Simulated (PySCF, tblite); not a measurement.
**C3H13ClGeSi2: geometry, infrared bands and NMR shifts**

What infrared bands and NMR shifts should C3H13ClGeSi2 (`C[C@H](CCl)[SiH2][SiH2][GeH3]`) show?

The runs use tblite 0.8.0 and PySCF 2.14.0, with density-fitted response routines of our own; the level of theory stands in each step. All values are computed, except where a source is named. Atoms are numbered from 0 throughout.

### 1 Starting geometry

20 atoms, charge 0, multiplicity 1; geometry from: force field or distance geometry start.

Bonds of the start (Å): C0–C1 1.52, C1–C2 1.54, C2–Cl3 1.79, C1–Si4 1.90, Si4–Si5 2.23, Si5–Ge6 2.31, C0–H7 1.10, C0–H8 1.12, C0–H9 1.10, C1–H10 1.11, C2–H11 1.12, C2–H12 1.10, Si4–H13 1.46, Si4–H14 1.48, Si5–H15 1.48, Si5–H16 1.47, Ge6–H17 1.56, Ge6–H18 1.54, Ge6–H19 1.54.

### 2 Relaxing the molecule with GFN2-xTB

The job: settings as JSON, then the geometry in Å.

```
{"job": {"kind": "relax", "xc": "GFN2-xTB", "basis": "xTB"}, "charge": 0, "multiplicity": 1}
C     -1.673100     1.477500    -1.201100
C     -0.869100     0.380900    -0.531400
C     -1.746700    -0.789300    -0.056700
Cl    -2.447800    -1.657500    -1.459300
Si     0.072300     1.099900     0.949700
Si     1.464400    -0.417500     1.796800
Ge     2.711800    -1.340600     0.080200
H     -2.183100     1.092400    -2.101600
H     -2.445000     1.881500    -0.505000
H     -1.019200     2.308200    -1.516600
H     -0.113200    -0.008400    -1.244300
H     -2.585800    -0.416800     0.585000
H     -1.164500    -1.516000     0.534400
H     -0.872300     1.541800     1.971500
H      0.859100     2.262200     0.483400
H      2.360800     0.227800     2.785300
H      0.694800    -1.471700     2.466000
H      3.695300    -2.395400     0.664300
H      3.499900    -0.219700    -0.633000
H      1.756300    -2.028700    -0.914900
```

Run with:

```bash
> OMP_NUM_THREADS=1 python probes_run.py task.json out
```

The driver reads the jobs from task.json and runs them one after another.

What it wrote:

```text
step      E/eV     max force
  0    -624.71829    1.242
  1    -624.80544    0.686
  2    -624.87425    0.494
  3    -624.91002    0.427
  4    -624.94880    0.421
  5    -624.97093    0.407
  6    -624.99259    0.333
  7    -625.00893    0.424
  8    -625.02468    0.374
  9    -625.03427    0.230
 10    -625.03975    0.175
 11    -625.04355    0.203
 12    -625.04688    0.204
 13    -625.04987    0.204
 14    -625.05251    0.153
 15    -625.05428    0.093
 16    -625.05514    0.050
 17    -625.05551    0.034
 18    -625.05577    0.043
 19    -625.05610    0.061
 20    -625.05645    0.053
 21    -625.05677    0.046
 22    -625.05706    0.040
 23    -625.05738    0.055
 24    -625.05773    0.063
 25    -625.05801    0.041
 26    -625.05817    0.024
 27    -625.05827    0.023
 28    -625.05837    0.031
 29    -625.05850    0.034
 30    -625.05866    0.026
 31    -625.05880    0.027
 32    -625.05894    0.028
 33    -625.05910    0.031
 34    -625.05928    0.035
 35    -625.05948    0.035
 36    -625.05966    0.028
 37    -625.05981    0.026
 38    -625.05996    0.030
 39    -625.06010    0.024
 40    -625.06020    0.022
 41    -625.06028    0.021
 42    -625.06038    0.030
 43    -625.06055    0.041
 44    -625.06079    0.038
 45    -625.06104    0.035
 46    -625.06122    0.031
 47    -625.06136    0.028
 48    -625.06150    0.035
 49    -625.06165    0.031
 50    -625.06178    0.026
 51    -625.06187    0.022
 52    -625.06195    0.020
 53    -625.06204    0.027
 54    -625.06214    0.025
 55    -625.06223    0.018
 56    -625.06231    0.019
 57    -625.06239    0.025
 58    -625.06250    0.030
 59    -625.06265    0.034
 60    -625.06281    0.028
 61    -625.06298    0.026
 62    -625.06314    0.022
 63    -625.06330    0.028
 64    -625.06346    0.027
 65    -625.06362    0.028
 66    -625.06381    0.035
 67    -625.06408    0.042
 68    -625.06440    0.039
 69    -625.06469    0.045
 70    -625.06496    0.049
 71    -625.06527    0.048
 72    -625.06575    0.059
 73    -625.06636    0.060
 74    -625.06690    0.050
 75    -625.06727    0.045
 76    -625.06761    0.042
 77    -625.06795    0.088
 78    -625.06840    0.083
 79    -625.06896    0.051
 80    -625.06938    0.043
 81    -625.06968    0.043
 82    -625.07010    0.048
 83    -625.07049    0.056
 84    -625.07083    0.040
 85    -625.07106    0.029
 86    -625.07123    0.029
 87    -625.07136    0.029
 88    -625.07150    0.030
 89    -625.07165    0.034
 90    -625.07188    0.041
 91    -625.07201    0.033
 92    -625.07220    0.031
 93    -625.07235    0.031
 94    -625.07253    0.043
 95    -625.07273    0.050
 96    -625.07295    0.040
 97    -625.07314    0.039
 98    -625.07326    0.022
 99    -625.07335    0.025
100    -625.07343    0.022
101    -625.07351    0.019
102    -625.07355    0.020
103    -625.07362    0.016
104    -625.07369    0.021
105    -625.07377    0.023
106    -625.07383    0.018
107    -625.07388    0.015
108    -625.07394    0.018
109    -625.07401    0.023
110    -625.07408    0.021
111    -625.07412    0.015
112    -625.07415    0.013
113    -625.07418    0.018
114    -625.07424    0.032
115    -625.07433    0.041
116    -625.07441    0.030
117    -625.07445    0.012
118    -625.07446    0.009
```

Along the way: (not every step is listed)

| step | energy from step 0 (eV) | largest force (eV/Å) |
| --- | --- | --- |
| 0 | 0.0000 | 1.2424 |
| 1 | -0.0871 | 0.6860 |
| 2 | -0.1560 | 0.4939 |
| 3 | -0.1917 | 0.4269 |
| 4 | -0.2305 | 0.4214 |
| 5 | -0.2526 | 0.4067 |
| 6 | -0.2743 | 0.3331 |
| 7 | -0.2906 | 0.4244 |
| 8 | -0.3064 | 0.3738 |
| 18 | -0.3375 | 0.0426 |
| 28 | -0.3401 | 0.0310 |
| 38 | -0.3417 | 0.0300 |
| 48 | -0.3432 | 0.0352 |
| 58 | -0.3442 | 0.0298 |
| 68 | -0.3461 | 0.0395 |
| 78 | -0.3501 | 0.0825 |
| 88 | -0.3532 | 0.0302 |
| 98 | -0.3550 | 0.0217 |
| 108 | -0.3556 | 0.0184 |
| 113 | -0.3559 | 0.0176 |
| 114 | -0.3560 | 0.0318 |
| 115 | -0.3560 | 0.0405 |
| 116 | -0.3561 | 0.0304 |
| 117 | -0.3562 | 0.0119 |
| 118 | -0.3562 | 0.0087 |

Distances of close pairs at the start and the end, largest changes first:

| bond | before (Å) | after (Å) | change (Å) |
| --- | --- | --- | --- |
| Si4–Si5 | 2.227 | 2.323 | +0.096 |
| Ge6–H17 | 1.556 | 1.500 | -0.056 |
| Ge6–H18 | 1.545 | 1.502 | -0.043 |
| Ge6–H19 | 1.542 | 1.500 | -0.041 |
| Si5–Ge6 | 2.314 | 2.345 | +0.031 |
| C2–H11 | 1.120 | 1.090 | -0.030 |
| C0–H8 | 1.115 | 1.089 | -0.027 |
| C1–Si4 | 1.897 | 1.922 | +0.025 |

The next job starts from the end point, and lists it.

### 3 Vibrational analysis with GFN2-xTB

The job: settings as JSON, then the geometry in Å.

```
{"job": {"kind": "ir", "xc": "GFN2-xTB", "basis": "xTB"}, "charge": 0, "multiplicity": 1}
C     -1.685164     1.517787    -1.201453
C     -0.791569     0.500993    -0.500798
C     -1.553728    -0.771599    -0.201185
Cl    -2.045443    -1.625842    -1.700679
Si    -0.045639     1.198248     1.127019
Si     1.559433    -0.297471     1.889724
Ge     2.484089    -1.536200     0.126878
H     -2.102105     1.098289    -2.115472
H     -2.508804     1.811985    -0.553328
H     -1.119989     2.409451    -1.461005
H      0.033522     0.244839    -1.178135
H     -2.473490    -0.563102     0.345229
H     -0.949066    -1.488407     0.358176
H     -1.166848     1.423103     2.050626
H      0.481370     2.530122     0.800391
H      2.650702     0.388075     2.591442
H      1.014861    -1.244761     2.872559
H      3.595825    -2.478929     0.482469
H      3.092229    -0.692947    -0.956881
H      1.524666    -2.412955    -0.622849
```

What it wrote:

```text
mode    cm-1     km/mol
  1      25.2      0.27
  2      40.0      0.23
  3      47.7      0.21
  4      67.7      0.27
  5      91.9      1.99
  6     131.8      0.55
  7     185.3      1.48
  8     218.8      0.14
  9     238.8      4.21
 10     295.8      6.67
 11     311.8     52.66
 12     344.2     14.41
 13     354.2      4.38
 14     379.4     16.61
 15     398.2      1.65
 16     436.6     16.37
 17     469.8     10.52
 18     562.6      4.08
 19     571.2      7.73
 20     604.7    748.90
 21     679.3    203.83
 22     683.5     63.19
 23     728.5      3.92
 24     786.7    206.26
 25     805.6    554.67
 26     841.7    140.39
 27     867.4      4.31
 28     894.1    147.62
 29     899.4    101.84
 30     945.6     31.91
 31    1012.0     20.35
 32    1089.4      1.12
 33    1127.2      4.18
 34    1178.3      2.78
 35    1227.4      5.37
 36    1264.7     31.62
 37    1311.6      1.49
 38    1417.5     10.31
 39    1439.5      2.55
 40    1500.6      2.20
 41    1505.4      6.96
 42    1929.1    197.97
 43    2016.6    444.77
 44    2021.5    510.49
 45    2179.3     48.64
 46    2194.9    401.02
 47    2203.4    121.81
 48    2208.2    615.16
 49    2895.2     37.72
 50    2945.9     26.08
 51    2978.9      6.78
 52    3018.5     29.72
 53    3024.2     32.36
 54    3040.2     19.26
```

Which atoms move in the most intense modes:

| cm⁻¹ | km/mol | atoms |
| --- | --- | --- |
| 605 | 748.9 | H16 34 %, H15 31 %, H13 13 % |
| 679 | 203.8 | H14 33 %, H13 33 % |
| 787 | 206.3 | H13 22 %, H14 22 %, H16 20 %, H15 19 % |
| 806 | 554.7 | H14 24 %, H13 24 %, H15 13 %, H16 13 % |
| 2017 | 444.8 | H18 58 %, H17 35 % |
| 2022 | 510.5 | H19 62 %, H17 33 % |
| 2195 | 401.0 | H13 66 %, H16 18 %, H15 10 % |
| 2208 | 615.2 | H14 51 %, H15 40 % |

### 4 Nuclear shieldings: PBE0/pcSseg-1

The job, as its differences from that of step 3:

```diff
@@ -1,2 +1,2 @@
-{"job": {"kind": "ir", "xc": "GFN2-xTB", "basis": "xTB"}, "charge": 0, "multiplicity": 1}
+{"job": {"kind": "nmr", "xc": "PBE0", "basis": "pcSseg-1"}, "charge": 0, "multiplicity": 1}
 C     -1.685164     1.517787    -1.201453
```

Level: GIAO PBE0/pcSseg-1 NMR shielding, non-relativistic, gas phase.

What it wrote:

```text
coarse grid: 74232 points
cycle   1  E = -3237.1788661686  dE = -3.686e-01  |g| = 8.790e-01  |ddm| = 3.988e+00
cycle   2  E = -3237.1654488893  dE =  1.342e-02  |g| = 8.578e-01  |ddm| = 9.663e-01
cycle   3  E = -3237.2414882162  dE = -7.604e-02  |g| = 8.484e-02  |ddm| = 5.960e-01
cycle   4  E = -3237.2426125206  dE = -1.124e-03  |g| = 2.363e-02  |ddm| = 9.181e-02
cycle   5  E = -3237.2427466038  dE = -1.341e-04  |g| = 4.945e-03  |ddm| = 2.665e-02
cycle   6  E = -3237.2427514656  dE = -4.862e-06  |g| = 1.383e-03  |ddm| = 5.921e-03
final grid: 152096 points
cycle   7  E = -3237.2428738923  dE =  5.962e-08  |g| = 1.693e-03  |ddm| = 4.906e-03
cycle   8  E = -3237.2428733802  dE =  5.121e-07  |g| = 2.286e-03  |ddm| = 4.089e-03
cycle   9  E = -3237.2428745838  dE = -1.204e-06  |g| = 1.699e-04  |ddm| = 2.251e-03
cycle  10  E = -3237.2428745909  dE = -7.104e-09  |g| = 3.531e-05  |ddm| = 2.456e-04
cycle  11  E = -3237.2428745911  dE = -2.378e-10  |g| = 3.792e-06  |ddm| = 3.015e-05
converged SCF energy = -3237.2428745911

GIAO shielding tensors (ppm)
atom      isotropic    diamagn.    paramagn.     s11        s22        s33       span
  0 C      168.169     245.451     -77.282    153.606    163.122    187.780     34.174
  1 C      159.709     252.534     -92.826    150.598    158.614    169.915     19.317
  2 C      130.573     248.680    -118.107     96.677    135.309    159.734     63.057
  3 Cl     844.570    1146.916    -302.347    620.234    830.795   1082.680    462.445
  4 Si     414.867     881.463    -466.596    378.132    394.790    471.681     93.549
  5 Si     475.268     880.758    -405.489    463.455    474.046    488.304     24.849
  6 Ge    1708.088    2758.510   -1050.422   1681.479   1701.203   1741.584     60.105
  7 H       29.498      29.228       0.270     23.371     29.768     35.354     11.984
  8 H       31.071      29.635       1.436     27.012     28.519     37.682     10.670
  9 H       30.527      29.591       0.936     25.479     28.398     37.704     12.225
 10 H       30.550      34.373      -3.824     27.008     29.031     35.610      8.603
 11 H       28.428      31.110      -2.682     22.492     29.381     33.411     10.919
 12 H       27.971      31.888      -3.918     21.664     28.474     33.774     12.110
 13 H       28.026      30.193      -2.167     24.427     26.362     33.287      8.860
 14 H       27.805      30.251      -2.446     23.733     26.263     33.419      9.686
 15 H       28.233      28.681      -0.448     23.725     25.598     35.375     11.650
 16 H       28.157      29.032      -0.874     24.527     25.418     34.527     10.001
 17 H       28.405      28.949      -0.544     21.471     22.014     41.730     20.260
 18 H       28.590      30.410      -1.820     21.699     23.752     40.320     18.622
 19 H       28.438      30.543      -2.105     20.563     24.955     39.795     19.232
```

It took 94 s on 1 thread of Intel Xeon, shared host; peak memory 1 GiB.

Shifts follow as δ = σ(reference) − σ, with reference shieldings (ppm) from runs at the same level and on the same kind of geometry: ¹H TMS 31.72, ¹³C TMS 186.9, ²⁹Si TMS 349.2, ⁷³Ge GeMe4 1331, ³⁵Cl HCl 950. The references are single molecules in the gas phase. Atoms listed in one row are averaged.

```csv
atoms,environment,σ (ppm),δ (ppm)
C2,sp3 CH2 bonded to Cl,130.6,56.4
C1,sp3 CH bonded to Si,159.7,27.2
C0,methyl carbon,168.2,18.8
H14,"hydrogen on a silicon bonded to C, Si",27.80,3.91
H12,hydrogen on an sp3 CH2 bonded to Cl,27.97,3.75
H13,"hydrogen on a silicon bonded to C, Si",28.03,3.69
H16,"hydrogen on a silicon bonded to Ge, Si",28.16,3.56
H15,"hydrogen on a silicon bonded to Ge, Si",28.23,3.48
H11,hydrogen on an sp3 CH2 bonded to Cl,28.43,3.29
"H17, H18, H19",hydrogen on a germanium bonded to Si,28.48,3.24
"H7, H8, H9",hydrogen on a methyl carbon,30.37,1.35
H10,hydrogen on an sp3 CH bonded to Si,30.55,1.17
Cl3,chlorine bonded to C,845,105
Si4,"silicon bonded to C, Si, 2 H",414.9,-65.7
Si5,"silicon bonded to Ge, Si, 2 H",475.3,-126.1
Ge6,"germanium bonded to Si, 3 H",1708,-377
```

Charges from the same density, by scheme (e):

```
atoms  Mulliken    IAO  Hirshfeld  ESP fit
   C0     -0.21  -0.42      -0.12    -0.40
   C1     -0.61  -0.35      -0.11     0.18
   C2     -0.17  -0.23      -0.03    -0.56
  Cl3     -0.16  -0.13      -0.07    -0.12
  Si4      0.37   0.45       0.25     0.15
  Si5      0.12   0.15       0.15     0.09
  Ge6     -0.19   0.18       0.20     0.08
```

Mayer bond orders: C0–C1 1.03, C1–C2 1.01, C2–Cl3 0.98, C1–Si4 0.86, Si4–Si5 0.89, Si5–Ge6 0.89.

Orbitals, density, ELF and potential are computed afterwards from the orbital file.

Frontier orbitals at PBE0/pcSseg-1, with the share of their density that lies nearest to each atom:

```csv
orbital,energy (eV),lies on
HOMO,-8.23,Cl3 39 %; C1 17 %; Si4 13 %
LUMO,-0.62,"Si4, Si5 about 16 % each; H13, H17 about 11 % each; Ge6 10 %"
```

ELF in a plane through or near 6 of the atoms.

Ten even steps from ' ' (0.00) to '@' (1.00):
```
                                                        
                                                        
                                                        
            ::++**::                                    
          ..@@@@@@@@..  ..::==--..                      
          ==@@@@@@@@==--==--==++--..                    
          ::@@@@@@@@++####..::..::..    ..              
            --####::..%%%%  ##  ::  ..**@@%%..          
            ..--**--::**##--==%%##--++@@@@@@==          
        ..::--++%%@@%%++..::##**--%%**%%@@%%..          
      --%%%%++::::::**--  ..++..--%%++++++::            
    ..@@@@@@%%::**==--::  ..++**++--==%%%%++            
    ..@@@@@@@@::::::##**    ....      --##++            
      ++@@@@##--%%@@@@@@      ..==++::                  
        ++++....@@@@@@@@    ::**%%%%##==                
                ##@@@@##    ==##%%%%##++..              
                ..::::      --++++++--::                
                              ......                    
                                                        
                                                        
```
The map spans 13.6 Å across and 10.4 Å up, centred on the molecule. Atoms in the plane (x, y in Å): C1 (1.1, -0.1), Si4 (0.2, 1.6), H8 (3.1, 0.6), H15 (-2.9, 2.2), H17 (-4.2, -1.2), H19 (-2.1, -2.1).

log10 of the density (e/Å³) in the same plane.

Values, 10 rows by 14 columns:
```
-4.0 -4.0 -4.0 -4.0 -4.0 -4.0 -4.0 -4.0 -4.0 -4.0 -4.0 -4.0 -4.0 -4.0
-4.0 -4.0 -4.0 -3.2 -2.8 -3.0 -3.0 -2.7 -2.9 -3.6 -4.0 -4.0 -4.0 -4.0
-4.0 -4.0 -3.0 -1.6 -0.9 -1.6 -1.5 -1.0 -1.5 -2.5 -3.6 -4.0 -4.0 -4.0
-4.0 -4.0 -2.7 -1.1  0.0 -0.6 -0.5  0.5 -0.8 -1.9 -2.1 -3.0 -4.0 -4.0
-4.0 -3.6 -2.4 -1.4 -0.5 -0.4 -0.5 -0.2 -0.3 -0.4 -0.1 -1.8 -3.7 -4.0
-4.0 -2.8 -1.4 -0.6  0.2 -0.5 -1.4 -0.2  1.2  0.0 -0.4 -2.0 -3.7 -4.0
-4.0 -2.4 -0.7 -0.2  0.4 -0.4 -1.7 -1.1 -0.9 -1.1 -1.1 -2.4 -4.0 -4.0
-4.0 -3.1 -1.9 -1.5 -0.7 -0.5 -1.9 -1.4 -0.5 -0.8 -1.9 -3.4 -4.0 -4.0
-4.0 -4.0 -3.5 -2.9 -2.4 -2.3 -2.9 -1.8 -1.1 -1.4 -2.5 -4.0 -4.0 -4.0
-4.0 -4.0 -4.0 -4.0 -4.0 -4.0 -4.0 -3.2 -2.6 -2.9 -3.9 -4.0 -4.0 -4.0
```
The map spans 13.6 Å across and 10.4 Å up, centred on the molecule. Atoms in the plane (x, y in Å): C1 (1.1, -0.1), Si4 (0.2, 1.6), H8 (3.1, 0.6), H15 (-2.9, 2.2), H17 (-4.2, -1.2), H19 (-2.1, -2.1).

On the surface of density 0.002 e/bohr³ the electrostatic potential runs from -0.75 V near Cl3 to 1.19 V near H12.

### 5 Summary of results

| quantity | value |
| --- | --- |
| strongest single infrared mode (GFN2-xTB) | 605 cm⁻¹, 749 km/mol |
| zero-point energy (GFN2-xTB) | 86.7 kcal/mol |
| ¹³C shifts against TMS (PBE0/pcSseg-1) | 56.4, 27.2, 18.8 ppm |
| ¹H shifts against TMS (PBE0/pcSseg-1, means over atoms taken as alike) | 3.91, 3.75, 3.69, 3.56, 3.48, 3.29, 3.24, 1.35, 1.17 ppm |
| ³⁵Cl shifts against HCl (PBE0/pcSseg-1) | 105 ppm |
| ²⁹Si shifts against TMS (PBE0/pcSseg-1) | -65.7, -126.1 ppm |
| ⁷³Ge shifts against GeMe4 (PBE0/pcSseg-1) | -377 ppm |
| surface potential, least and greatest | -0.75 V and 1.19 V |

In words: The optimisation took 118 steps and gained 0.356 eV; among the close pairs (by a distance rule), Si4–Si5 changed most, from 2.227 to 2.323 Å. All 54 modes are real, so the xTB geometry is a minimum. The strongest single mode, at 605 cm⁻¹, is carried by H16, H15, H13. GFN2-xTB is a fitted tight-binding method: band positions and strengths are rough. Its intensities can rank the bands wrongly. At PBE0/pcSseg-1: The widest tensor belongs to Cl3: span 462 ppm, with a paramagnetic part of -302 ppm. By nearest atom (PBE0/pcSseg-1), the HOMO sits on Cl3 39 %; C1 17 % and the LUMO on Si4, Si5 about 16 % each; H13, H17 about 11 % each. Spin-orbit coupling is left out, which matters for shieldings and couplings at and beside the heavy atoms.
